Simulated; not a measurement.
# Gd2SO2 (Ce2O2S type): the equilibrium volume, part 3 of 4

Aim: the volume at which the pressure of Gd2SO2 (Ce2O2S type) vanishes.

DFT r²SCAN, scalar-relativistic, plane waves, PAW (the target; the first runs use scalar-relativistic PBE). The steps go on from the part before.

**4. Volume 17.194 Å³/atom, shape and atoms relaxed**

Input file input.yaml:

```yaml
crystal:
  lattice:
    - [3.8547656264, 0.0, 0.0]
    - [-1.9273828132, 3.3383249581, 0.0]
    - [0.0, 0.0, 6.6806716645]
  atoms:
    - { symbol: Gd, position: [0.3333333333, 0.6666666667, 0.2820783715], spin: 7.55 }
    - { symbol: Gd, position: [0.6666666667, 0.3333333333, 0.7179216285], spin: 7.55 }
    - { symbol: O, position: [0.3333333333, 0.6666666667, 0.6284126053] }
    - { symbol: O, position: [0.6666666667, 0.3333333333, 0.3715873947] }
    - { symbol: S, position: [0.0, 0.0, 0.0] }
basis:
  ecutwfc: 500
  ecutrho_ratio: 4
kpoints:
  mp_grid: { grid: [8, 8, 4] }
hamiltonian:
  xc: r2scan
scf:
  occupations: { method: gaussian, width: 0.05 }
output:
  forces: true
  stress: true
  eigenvalues: true
  populations: true
magnetization:
  spin_polarized: true
relax:
  f_tol: 0.01
  max_steps: 40
  cell: { stress_tol: 0.1, fix: [volume] }
```

On the command line:

```console
$ dft run input.yaml --threads 4 --pin off --max-ram 8192MiB --backend cpu --events-out ev --progress --plain --runs-dir out
```

The program printed:

```text
Warning: RAYON_NUM_THREADS=4 ignored (pool sized by the plan → 4); use --threads N
Gd: projections on atomic orbitals take those of the free atom [Kr 4d10] 4f7 5s2 5p6 5d1 6s2, of charge +0.00 (hamiltonian.pseudopotentials.projection_atoms); the dataset's partial waves leave at most 2.5e-4 of an orbital's norm unspanned inside its sphere
Engine: dft, aarch64-unknown-linux-gnu
Pseudopotentials: kind: paw
Pseudopotential: Gd, paw, valence charge 18, recommended cutoff 500 eV (meta_gga), Gd.paw
Pseudopotential: O, paw, valence charge 6, recommended cutoff 500 eV (meta_gga), O.paw
Pseudopotential: S, paw, valence charge 6, recommended cutoff 500 eV (meta_gga), S.paw
Functional definition: r2SCAN
  parameter k0 = 0.174
  parameter k1 = 0.065
  parameter a1 = 4.9479
  exchange = r2scan_x(k0 = k0, k1 = k1, a1 = a1)
  correlation = r2scan_c
Crystal: 5 atoms, lattice volume = 85.970 Å³
Basis set: ecut = 500 eV, 2167 PW (Γ), exchange–correlation on 120×120×200 points (64 copies of the dense FFT grid, shifted against one another)
Bands: 42, of which v1, the nominal top of the filled ones, is band 27 counted from 1 (26 counted from 0)
Symmetry: 12 space group operations
Space group: P-3m1 (ITA 164), of the structure as read, at distance tolerance 4.4e-5 Å
Magnetic group: BNS 164.85 (UNI 1315), of the structure as read, at distance tolerance 4.4e-5 Å
k-points: 35 of 256
Non-local potential: Gd, projectors of the file, l = 0: 3, l = 1: 2, l = 2: 2, l = 3: 3
Non-local potential: O, projectors of the file, l = 0: 2, l = 1: 2, l = 2: 1
Non-local potential: S, projectors of the file, l = 0: 2, l = 1: 2, l = 2: 2
PAW form: soft (Blöchl's): semilocal exchange-correlation on the pseudo side does not see the compensation charge
PAW frozen core: Gd, regenerated for the run's functional (the file was generated under x = pbe(κ = 0.804, μ = 0.2195149727645171), c = pbe(β = 0.06672455060314922))
PAW frozen core: O, regenerated for the run's functional (the file was generated under x = pbe(κ = 0.804, μ = 0.2195149727645171), c = pbe(β = 0.06672455060314922))
PAW frozen core: S, regenerated for the run's functional (the file was generated under x = pbe(κ = 0.804, μ = 0.2195149727645171), c = pbe(β = 0.06672455060314922))
PAW one-centre angular grid: Gd, 2702 points (default); XC on 224 Gauss nodes
PAW one-centre angular grid: O, 302 points (default); XC on 160 Gauss nodes
PAW one-centre angular grid: S, 302 points (default); XC on 160 Gauss nodes
Initial density: superposition of atomic densities (chi_scale 0.1, normalization cell, long waves kept (reshape's long-wave potential 0.28 eV rms))
Starting moments: Σ|m| = 15.1 μB on 2 of 5 sites
Initial wavefunctions: pseudopotential atomic-orbital guess
Functional: x = r2scan, c = r2scan; τ floored in thin density (d = 2e-4 eV/Å³)
SCF iter   1: F=—  HF=-20747.080830 eV  |F-HF|=—  |Δ(HF+E_count)|=         —  Δρ=4.79e-2 (↑4.79e-2 ↓4.55e-2)  dr2=5.66e0  dr2_τ=6.21e-2  dr2_m=6.89e-1  M=14.000 μB ∫|m|=14.027 μB  β_m=1.00  ethr=3.10e-3  ⟨swp⟩=5.7  Hψ=10743  notcnv=0
Mixer restart at iter 1: flushing history
preconditioner: auto → Resta (q_TF=auto, 2.525 Å⁻¹)  ε∞=5.7  [insulator: Δε(μ)=1.443 eV  Ē_g=13.116 eV  σ=0.050 eV  W_gap=1.00  n_scr=22 (ndim 8)  ℏωp=28.3 eV  f_vac=0.000  D(μ)=0.00/eV (n_scr^D=0)  ε∞_Penn≈5.7]
spin=Collinear: Resta preconditioning applied to the charge; magnetization (m = ρ↑ − ρ↓) channel mixes plain (no charge-response kernel on spin).
SCF iter   2: F=—  HF=-20746.659085 eV  |F-HF|=—  |Δ(HF+E_count)|=   4.22e-1  Δρ=2.05e-2 (↑1.90e-2 ↓2.05e-2)  dr2=1.73e0  dr2_τ=2.08e-2  dr2_m=3.09e-2  M=14.000 μB ∫|m|=14.002 μB  β_m=1.00  ethr=3.10e-3  ⟨swp⟩=2.8  Hψ=5943  notcnv=0  defer=267  κ⁻¹=1.0e0(r=1)
SCF iter   3: F=—  HF=-20746.858240 eV  |F-HF|=—  |Δ(HF+E_count)|=   1.99e-1  Δρ=1.27e-2 (↑1.24e-2 ↓1.27e-2)  dr2=7.60e-1  dr2_τ=4.83e-3  dr2_m=7.17e-4  M=14.000 μB ∫|m|=14.006 μB  β_m=1.00  ethr=3.10e-3  ⟨swp⟩=2.2  Hψ=4095  notcnv=0  defer=270  κ⁻¹=4.4e-2(r=2)
SCF iter   4: F=—  HF=-20747.304137 eV  |F-HF|=—  |Δ(HF+E_count)|=   4.46e-1  Δρ=5.48e-3 (↑5.34e-3 ↓5.48e-3)  dr2=1.25e-1  dr2_τ=6.64e-4  dr2_m=5.48e-4  M=14.000 μB ∫|m|=14.086 μB  β_m=1.00  ethr=1.41e-3  ⟨swp⟩=3.2  Hψ=6002  notcnv=0  defer=259  κ⁻¹=1.2e-2(r=3)
SCF iter   5: F=—  HF=-20747.359675 eV  |F-HF|=—  |Δ(HF+E_count)|=   5.55e-2  Δρ=3.33e-3 (↑3.12e-3 ↓3.33e-3)  dr2=3.83e-2  dr2_τ=2.44e-4  dr2_m=6.61e-5  M=14.000 μB ∫|m|=14.142 μB  β_m=1.00  ethr=2.32e-4  ⟨swp⟩=3.2  Hψ=6051  notcnv=0  defer=259  κ⁻¹=1.7e-3(r=4)
SCF iter   6: F=—  HF=-20747.353663 eV  |F-HF|=—  |Δ(HF+E_count)|=   6.01e-3  Δρ=1.04e-3 (↑8.96e-4 ↓1.04e-3)  dr2=4.05e-3  dr2_τ=4.79e-5  dr2_m=4.05e-5  M=14.000 μB ∫|m|=14.170 μB  β_m=1.00  ethr=7.08e-5  ⟨swp⟩=2.5  Hψ=5487  notcnv=0  defer=259  κ⁻¹=3.0e-4(r=5)
SCF iter   7: F=—  HF=-20747.353440 eV  |F-HF|=—  |Δ(HF+E_count)|=   2.23e-4  Δρ=8.62e-4 (↑8.42e-4 ↓8.62e-4)  dr2=1.58e-3  dr2_τ=2.57e-5  dr2_m=5.13e-6  M=14.000 μB ∫|m|=14.170 μB  β_m=1.00  ethr=7.50e-6  ⟨swp⟩=2.3  Hψ=4608  notcnv=0  defer=259  κ⁻¹=1.2e-4(r=6)
SCF iter   8: F=—  HF=-20747.356095 eV  |F-HF|=—  |Δ(HF+E_count)|=   2.66e-3  Δρ=5.07e-4 (↑4.36e-4 ↓5.07e-4)  dr2=5.40e-4  dr2_τ=5.81e-6  dr2_m=3.76e-6  M=14.000 μB ∫|m|=14.162 μB  β_m=1.00  ethr=2.92e-6  ⟨swp⟩=2.5  Hψ=4823  notcnv=0  defer=259  κ⁻¹=2.3e-5(r=7)
SCF iter   9: F=—  HF=-20747.356691 eV  |F-HF|=—  |Δ(HF+E_count)|=   5.96e-4  Δρ=1.84e-4 (↑1.81e-4 ↓1.84e-4)  dr2=1.17e-4  dr2_τ=4.80e-7  dr2_m=4.28e-7  M=14.000 μB ∫|m|=14.161 μB  β_m=1.00  ethr=1.00e-6  ⟨swp⟩=2.0  Hψ=4698  notcnv=0  defer=259  κ⁻¹=6.8e-6(r=8)
SCF iter  10: F=—  HF=-20747.356689 eV  |F-HF|=—  |Δ(HF+E_count)|=   2.32e-6  Δρ=7.87e-5 (↑6.30e-5 ↓7.87e-5)  dr2=1.59e-5  dr2_τ=1.77e-7  dr2_m=6.85e-7  M=14.000 μB ∫|m|=14.160 μB  β_m=1.00  ethr=2.17e-7  ⟨swp⟩=2.1  Hψ=4839  notcnv=0  defer=259  κ⁻¹=4.4e-6(r=8)
SCF iter  11: F=—  HF=-20747.356682 eV  |F-HF|=—  |Δ(HF+E_count)|=   7.22e-6  Δρ=3.00e-5 (↑3.00e-5 ↓3.00e-5)  dr2=1.73e-6  dr2_τ=4.38e-8  dr2_m=1.99e-8  M=14.000 μB ∫|m|=14.159 μB  β_m=1.00  ethr=2.94e-8  ⟨swp⟩=2.5  Hψ=4830  notcnv=0  defer=259  κ⁻¹=1.8e-6(r=8)
SCF iter  12: F=—  HF=-20747.356683 eV  |F-HF|=—  |Δ(HF+E_count)|=   1.91e-6  Δρ=2.37e-5 (↑1.80e-5 ↓2.37e-5)  dr2=8.46e-7  dr2_τ=2.05e-8  dr2_m=2.15e-8  M=14.000 μB ∫|m|=14.159 μB  β_m=1.00  ethr=3.21e-9  ⟨swp⟩=2.2  Hψ=4722  notcnv=0  defer=259  κ⁻¹=2.5e-6(r=8)
SCF iter  13: F=—  HF=-20747.356684 eV  |F-HF|=—  |Δ(HF+E_count)|=   1.00e-6  Δρ=7.52e-6 (↑7.52e-6 ↓4.99e-6)  dr2=7.16e-8  dr2_τ=1.05e-9  dr2_m=3.44e-9  M=14.000 μB ∫|m|=14.159 μB  β_m=1.00  ethr=1.57e-9  ⟨swp⟩=2.1  Hψ=4699  notcnv=0  defer=259  κ⁻¹=8.0e-7(r=8)
SCF iter  14: F=—  HF=-20747.356684 eV  |F-HF|=—  |Δ(HF+E_count)|=   2.77e-8  Δρ=4.34e-6 (↑4.34e-6 ↓3.86e-6)  dr2=2.10e-8  dr2_τ=5.23e-10  dr2_m=3.83e-10  M=14.000 μB ∫|m|=14.159 μB  β_m=1.00  ethr=1.33e-10  ⟨swp⟩=11.0  Hψ=13678  notcnv=0  κ⁻¹=2.3e-6(r=8)
SCF iter  15: F=-20747.356684 eV  HF=-20747.356684 eV  |F-HF|=6.20e-9  |Δ(HF+E_count)|=   6.57e-9  Δρ=1.91e-6 (↑1.76e-6 ↓1.91e-6)  dr2=4.10e-9  dr2_τ=1.98e-10  dr2_m=1.08e-10  M=14.000 μB ∫|m|=14.159 μB  ethr=3.89e-11  ⟨swp⟩=4.5  Hψ=9513  notcnv=0
SCF 1 converged in 15 iterations: F = -20747.356684 eV  dr2 = 4.10e-9
relax step   1: F+E_penalty+E_count = -20747.35668441 eV  Δ(F+E_penalty+E_count) = +0.000e0 eV  max|allowed force component| = 4.213e-2 eV/Å  Δτ_max = 0.0000 Å  P = -0.200 GPa  Ω = 85.970 Å³  fix = [volume]  reactions: volume -0.200 GPa  (15 SCF iters, dr2 threshold 1.00e-7 eV, accepted)
[... 16 lines left out ...]
relax step   2: F+E_penalty+E_count = -20747.35656508 eV  Δ(F+E_penalty+E_count) = +1.193e-4 eV  max|allowed force component| = 6.089e-2 eV/Å  Δτ_max = 0.0052 Å  P = -0.341 GPa  Ω = 85.970 Å³  fix = [volume]  (8 SCF iters, dr2 threshold 1.11e-7 eV, rejected (line search))
[... 15 lines left out ...]
relax step   3: F+E_penalty+E_count = -20747.35681938 eV  Δ(F+E_penalty+E_count) = -1.350e-4 eV  max|allowed force component| = 6.744e-3 eV/Å  Δτ_max = 0.0023 Å  P = -0.257 GPa  Ω = 85.970 Å³  energy of the carried Pulay correction = +4.284e-15 eV  fix = [volume]  reactions: volume -0.257 GPa  (11 SCF iters, accepted)
[... 10 lines left out ...]
relax step   4: F+E_penalty+E_count = -20747.35682602 eV  Δ(F+E_penalty+E_count) = -6.638e-6 eV  max|allowed force component| = 6.737e-3 eV/Å  Δτ_max = 0.0000 Å  P = -0.257 GPa  Ω = 85.970 Å³  fix = [volume]  reactions: volume -0.257 GPa  stress off target by 3.68e-2 GPa on what of the cell is left free  SCF on the basis re-selected at this cell (its energy is not comparable with the rows above)  (5 SCF iters)
basis re-selected at this cell: Δ(F+E_penalty+E_count) = -6.638e-6 eV, ΔP = -0.000 GPa vs the last step (what re-selecting the basis moved, of the pressure what is left beyond the Pulay correction that the steps carried, after the strain that the cell walked since its last selection, with what the two solves' SCF thresholds leave and, on support functions, any second-order correction that the steps lacked; it is no measure of the basis error at this ecutwfc). This SCF's stress stands 3.68e-2 GPa from its target on what of the cell is left free (relax.cell.stress_tol is 1.00e-1 GPa) and its largest allowed force component is 6.74e-3 eV/Å (relax.f_tol is 1.00e-2 eV/Å): within both
SCF converged after 5 iterations
Stability not checked: this state was not tested for a lower state beside it, because the mixer in use, unlike msr1, does not test its closes by its own steps (another_mixer; see scf.mixing.algorithm and scf.lower_state_search)
Magnetization: 14.0000 μB (34.0000 up, 20.0000 down)
Absolute magnetization: 14.1596 μB (∫|ρ↑−ρ↓|, with the PAW one-centre terms)
Spin contamination: 0.0229 ħ² per cell (⟨S²⟩ above its minimum at these occupations)
Per-site moments (μB) at R_I (Å): [(6.861469780284115, 0.9509338806931343), (6.8614697802841125, 0.9509338806931343), (-0.023548815449383313, 0.9509338806931343), (-0.023548815449383073, 0.9509338806931343), (-0.022566633676677227, 1.2022670684158738)]
Free energy (F): -20747.356826 eV
Harris-Foulkes:  -20747.356826 eV  (|F-HF|=9.46e-11)
Internal energy: -20747.356826 eV  (E = F + TS)
E sigma→0 (E₀):  -20747.356826 eV
Fermi energy:    12.203593 eV
--- Per-component energies (eV) ---
  E_band       = -17.679377
  E_kinetic    = 1269.357797
  E_local      = -5090.427512  (includes V_loc(G=0)·N_el)
  E_nonlocal   = 693.315872
  E_hartree    = 2104.904030
  E_xc         = -695.204600
  E_vxc        = -878.555169  (∫ρ·V_xc dr)
  E_paw        = -13865.924157  (= ΣΔE_a)
  E_vpaw       = -269.472750  (= ΣTr[D̂ρ^β])
  E_aug_tail   = 0.002027  (compensation charges beyond the density's cutoff)
  E_vtau       = 48.291886  (kinetic-family band-sum trace: ∫τ·v_τ [+ j·A + Jᵃ·Aᵃ] dr)
  E_ewald      = -5163.885285
  E_core_change = 0.505002  (= ΣΔE_core)
  E_smearing   = -0.000000  (= −TS)
  E_closure    = 0.000000  (closes the sum)
  Σ components = -20747.356826   (vs F -20747.356826, Δ=0.00e0)
--- Forces (eV/Å), atoms counted from 1 ---
  atom   1  Gd     0.00000000    -0.00000000    -0.00673705
  atom   2  Gd     0.00000000     0.00000000     0.00673705
  atom   3  O     -0.00000000    -0.00000000    -0.00140906
  atom   4  O      0.00000000     0.00000000     0.00140906
  atom   5  S      0.00000000    -0.00000000    -0.00000000
  max |Σ_I F_I| component: 9.25e-18 eV/Å
--- Stress (GPa, compression-positive) ---
       -0.275539      -0.000000       0.000000
        0.000000      -0.275539      -0.000000
        0.000000      -0.000000      -0.220391
  P = ⅓ Tr σ = -0.2572 GPa (-2.572 kbar)
--- Band table (eV; the first three rows and the last of 70) ---
  k-point 0 ↑: bands = ["-34.1276", "-34.0899", "-11.5812", "-10.8031", "-10.8031", "-10.7285", "-10.7285", "-10.7256", "-7.0165", "-6.8184", "-0.8505", "6.8938", "6.9031", "6.9031", "7.0066", "7.0716", "7.0716", "7.4274", "7.4997", "7.4997", "7.5414", "7.5569", "7.5569", "7.5868", "7.5898", "7.8082", "7.8082", "7.8256", "8.0355", "8.0355", "8.3020", "10.3817", "10.6187", "10.6187", "14.2275", "15.1286", "15.1286", "15.9573", "16.8492", "16.8492", "17.0301", "18.0142"]
[... 3 lines left out ...]
--- Relaxed structure (3 steps of the walk, 2 accepted, 1 SCFs on fresh bases) ---
  F+E_penalty+E_count = -20747.35682602 eV   max|allowed force component| = 6.737e-3 eV/Å   (the final SCF, on the basis selected at the relaxed cell)
  cell:  # Å, volume = 85.9700 Å³
    - [3.8566599822641225, 0.0, 0.0]
    - [-1.9283299911320613, 3.3399655183995725, -3.1077464277638566e-33]
    - [0.0, -6.219236821162437e-33, 6.674110307551897]
  atoms:
    - { symbol: Gd, position: [0.3333333333333333, 0.6666666666666666, 0.281784067847491] }
    - { symbol: Gd, position: [0.6666666666666666, 0.3333333333333333, 0.718215932152509] }
    - { symbol: O, position: [0.3333333333333333, 0.6666666666666666, 0.6287619756667744] }
    - { symbol: O, position: [0.6666666666666666, 0.3333333333333333, 0.37123802433322567] }
    - { symbol: S, position: [-5.25387085432306e-36, -3.846100401769784e-36, 0.0] }
--- Löwdin populations: 5 sites ---
  site symbol       q [e]    m [muB]
     0     Gd     17.0561     7.0166
     1     Gd     17.0561     7.0166
     2      O      6.6482    -0.0119
     3      O      6.6482    -0.0119
     4      S      6.4802    -0.0178
  spilling = 0.002062 (of n_electrons = 54.000000)
```

Wall time 58 s (4 threads of Arm Neoverse V1, shared host); peak memory 0.81 GiB.

The steps of the relaxation:

```
step  energy from step 1 (meV/atom)  largest force component (eV/Å)  pressure (GPa)  volume (Å³/atom)
   1                            0.0                           0.042           -0.20            17.194
   2                            0.0                           0.061           -0.34            17.194
   3                            0.0                           0.007           -0.26            17.194
   4                            0.0                           0.007           -0.26            17.194
```

Step 1 is the start. Step 2 was tried and not accepted. Step 4 repeats the geometry before it on a plane-wave basis chosen anew for the final cell, which leaves the energy as it was.

In short: volume 17.194 Å³/atom, pressure -0.26 GPa, gap on the mesh 2.96 eV, moments in the atoms' spheres Gd 6.86 μB.

(Continued in part 4 of 4.)
